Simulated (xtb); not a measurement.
**GFN2-xTB run of C3H10BN (SMILES [BH3-][NH2+]C1CC1)**

What is the vertical singlet–triplet gap of C3H10BN at GFN2-xTB? 

The calculation is run with xtb 6.7.1.

8 further runs of the same task are left out: 8 set aside as unsound or not needed.

## 1. The molecule

The species is C3H10BN (15 atoms), meant as a singlet with charge 0. SMILES: `[BH3-][NH2+]C1CC1`. The shape is that of a GFN2-xTB optimisation. This is one conformer, not always the lowest.

Bond lengths: B1–N2 1.655 Å, N2–C3 1.444 Å, C3–C4 1.493 Å, C3–C5 1.500 Å, C4–C5 1.503 Å, B1–H6 1.190 Å, B1–H7 1.193 Å, B1–H8 1.191 Å, N2–H9 1.016 Å, N2–H10 1.016 Å, C3–H11 1.082 Å, C4–H12 1.079 Å, C4–H13 1.078 Å, C5–H14 1.079 Å, C5–H15 1.080 Å. Some angles: B1–N2–C3 114.5°, N2–C3–C4 118.9°, N2–C3–C5 120.0°, C4–C3–C5 60.3°, C3–C4–C5 60.1°, C3–C5–C4 59.6°, B1–N2–H9 106.1°, B1–N2–H10 105.9°, C3–N2–H9 110.5°, C3–N2–H10 110.9°.

## 2. Energy and gradient at GFN2-xTB

Contents of coord:

```
$coord
      0.281569192569     -3.898561686887     -0.628485114528  b
      0.894842011794     -1.258746571613      0.932296383584  n
      0.584775749265      1.021756018324     -0.533715349378  c
     -1.933511078933      2.295280248232     -0.556410960135  c
      0.257872026966      3.515344126074      0.775165656321  c
     -1.851515862386     -3.735723986728     -1.319671341871  h
      0.599043181506     -5.540034490520      0.884486312631  h
      1.761564898854     -3.972903512629     -2.323210400354  h
     -0.285669898260     -1.249241249206      2.445362297049  h
      2.701665851332     -1.428047135118      1.561669669391  h
      1.654077276885      0.945940206204     -2.274153110158  h
     -3.420933408888      1.482206685850      0.577235742028  h
     -2.595085297904      3.107427844812     -2.303538351396  h
      1.105338604816      5.173541005910     -0.053762708246  h
      0.245947855120      3.541781394557      2.816712377800  h
$end
```

Run with:

```bash
$ xtb coord --grad --gfn 2 > xtb.out
```

Output (excerpt; [...] marks lines left out):

```text
* xtb version 6.7.1
[...]
          :  # basis functions                  30          :
[...]
          :  # electrons                        30          :
[...]
          :  Hamiltonian                  GFN2-xTB          :
[...]
          :  net charge                          0          :
          :  unpaired electrons                  0          :
[...]
   *** convergence criteria satisfied after 11 iterations ***
[...]
         ::                     SUMMARY                     ::
         :::::::::::::::::::::::::::::::::::::::::::::::::::::
         :: total energy             -15.649406097072 Eh    ::
         :: gradient norm              0.000475440960 Eh/a0 ::
         :: HOMO-LUMO gap              7.623795447838 eV    ::
         ::.................................................::
         :: SCC energy               -15.869859792055 Eh    ::
         :: -> isotropic ES            0.047905317237 Eh    ::
         :: -> anisotropic ES          0.011228477334 Eh    ::
         :: -> anisotropic XC          0.009521718720 Eh    ::
         :: -> dispersion             -0.008360452805 Eh    ::
         :: repulsion energy           0.220453694983 Eh    ::
         :: add. restraining           0.000000000000 Eh    ::
         :: total charge               0.000000000000 e     ::
         :::::::::::::::::::::::::::::::::::::::::::::::::::::
[...]
        15        2.0000           -0.3585629              -9.7570 (HOMO)
        16                         -0.0783936              -2.1332 (LUMO)
[...]
     #   Z          covCN         q      C6AA      α(0)
     1   5 b        3.598     0.167    19.235     7.195
     2   7 n        3.433    -0.152    24.272     7.317
     3   6 c        3.788     0.039    19.932     6.359
     4   6 c        3.806    -0.069    21.813     6.649
     5   6 c        3.805    -0.082    22.058     6.686
     6   1 h        0.931    -0.175     9.068     4.708
     7   1 h        0.930    -0.184     9.646     4.856
     8   1 h        0.931    -0.180     9.424     4.800
     9   1 h        0.860     0.193     1.142     1.674
    10   1 h        0.860     0.189     1.166     1.691
    11   1 h        0.925     0.065     2.142     2.289
    12   1 h        0.926     0.051     2.307     2.375
    13   1 h        0.926     0.053     2.282     2.362
    14   1 h        0.926     0.046     2.372     2.408
[...]
     #   Z sym  total        # sym  WBO       # sym  WBO       # sym  WBO
 ---------------------------------------------------------------------------
     1   5 b    3.502 --     6 h    0.962     8 h    0.959     7 h    0.954
                             2 n    0.610
     2   7 n    3.537 --     3 c    0.996    10 h    0.944     9 h    0.942
                             1 b    0.610
     3   6 c    3.923 --     2 n    0.996     4 c    0.982     5 c    0.967
                            11 h    0.964
     4   6 c    3.943 --     3 c    0.982    13 h    0.979    12 h    0.977
                             5 c    0.975
     5   6 c    3.939 --    14 h    0.980    15 h    0.979     4 c    0.975
                             3 c    0.967
     6   1 h    0.970 --     1 b    0.962
     7   1 h    0.966 --     1 b    0.954
     8   1 h    0.968 --     1 b    0.959
[...]
molecular dipole:
                 x           y           z       tot (Debye)
 q only:        0.252       1.681       0.825
   full:        0.390       1.970       1.169       5.907
molecular quadrupole (traceless):
[...]
          | TOTAL ENERGY              -15.649406097072 Eh   |
          | GRADIENT NORM               0.000475440960 Eh/α |
          | HOMO-LUMO GAP               7.623795447838 eV   |
           -------------------------------------------------
[...]
```

Standard error:

```text
normal termination of xtb
```

Run time: 0.046 s. Hardware: 1 thread of Intel Xeon Platinum 8259CL at 2.50GHz (Skylake/Cascade Lake), shared host.

## 3. The triplet, same level

Contents of .CHRG:

```
0
```

Contents of .UHF:

```
2
```

Contents of mol.coord:

```
$coord
      0.281569192569     -3.898561686887     -0.628485114528  b
      0.894842011794     -1.258746571613      0.932296383584  n
      0.584775749265      1.021756018324     -0.533715349378  c
     -1.933511078933      2.295280248232     -0.556410960135  c
      0.257872026966      3.515344126074      0.775165656321  c
     -1.851515862386     -3.735723986728     -1.319671341871  h
      0.599043181506     -5.540034490520      0.884486312631  h
      1.761564898854     -3.972903512629     -2.323210400354  h
     -0.285669898260     -1.249241249206      2.445362297049  h
      2.701665851332     -1.428047135118      1.561669669391  h
      1.654077276885      0.945940206204     -2.274153110158  h
     -3.420933408888      1.482206685850      0.577235742028  h
     -2.595085297904      3.107427844812     -2.303538351396  h
      1.105338604816      5.173541005910     -0.053762708246  h
      0.245947855120      3.541781394557      2.816712377800  h
$end
```

Run with:

```bash
$ xtb mol.coord --grad --gfn 2 --parallel 1 > xtb.out
```

Output (excerpt; [...] marks lines left out):

```text
* xtb version 6.7.1
[...]
          :  # basis functions                  30          :
[...]
          :  # electrons                        30          :
[...]
          :  Hamiltonian                  GFN2-xTB          :
[...]
          :  net charge                          0          :
          :  unpaired electrons                  2          :
[...]
   *** convergence criteria satisfied after 25 iterations ***
[...]
         ::                     SUMMARY                     ::
         :::::::::::::::::::::::::::::::::::::::::::::::::::::
         :: total energy             -15.306431458328 Eh    ::
         :: gradient norm              0.292780113381 Eh/a0 ::
         :: HOMO-LUMO gap              0.328046261604 eV    ::
         ::.................................................::
         :: SCC energy               -15.526885153311 Eh    ::
         :: -> isotropic ES            0.035788182043 Eh    ::
         :: -> anisotropic ES          0.007925319951 Eh    ::
         :: -> anisotropic XC          0.010120608514 Eh    ::
         :: -> dispersion             -0.007746301685 Eh    ::
         :: repulsion energy           0.220453694983 Eh    ::
         :: add. restraining           0.000000000000 Eh    ::
         :: total charge              -0.000000000000 e     ::
         :::::::::::::::::::::::::::::::::::::::::::::::::::::
[...]
        16        0.9982           -0.0331035              -0.9008 (HOMO)
        17        0.0018           -0.0210480              -0.5727 (LUMO)
[...]
molecular dipole:
                 x           y           z       tot (Debye)
 q only:        0.489      -0.241       0.595
   full:        0.573      -0.116       0.857       2.637
molecular quadrupole (traceless):
[...]
          | TOTAL ENERGY              -15.306431458328 Eh   |
          | GRADIENT NORM               0.292780113381 Eh/α |
          | HOMO-LUMO GAP               0.328046261604 eV   |
           -------------------------------------------------
[...]
```

Standard error:

```text
normal termination of xtb
```

Run time: 0.046 s. Hardware: 1 thread of Intel Xeon Platinum 8259CL at 2.50GHz (Skylake/Cascade Lake), shared host.

## 4. Summary of results

At GFN2-xTB:

| quantity | value |
| --- | --- |
| singlet: total energy | -15.64941 Eh |
| singlet: dipole moment | 5.91 D |
| singlet: HOMO energy | -9.76 eV |
| singlet: LUMO energy | -2.13 eV |
| singlet: HOMO–LUMO gap | 7.62 eV |
| singlet: dispersion energy | -21.95 kJ/mol |
| singlet: largest force on an atom | 0.015 eV/Å |
| singlet: mean polarisability (D4 model) | 63.8 bohr³ |
| triplet: total energy | -15.30643 Eh |
| triplet: dipole moment | 2.64 D |
| triplet: HOMO energy (partly filled) | -0.90 eV |
| triplet: LUMO energy | -0.57 eV |
| triplet: dispersion energy | -20.34 kJ/mol |
| triplet: largest force on an atom | 10.089 eV/Å |
| triplet: mean polarisability (D4 model) | 61.2 bohr³ |
| vertical energy of the triplet above the singlet | 9.333 eV |

**Reading.** The method runs without spin polarisation, so open shells lack the exchange term that lowers high spin: such gaps come out too high and can have the wrong sign. At this shape the triplet lies 9.33 eV (215 kcal/mol) above the singlet.
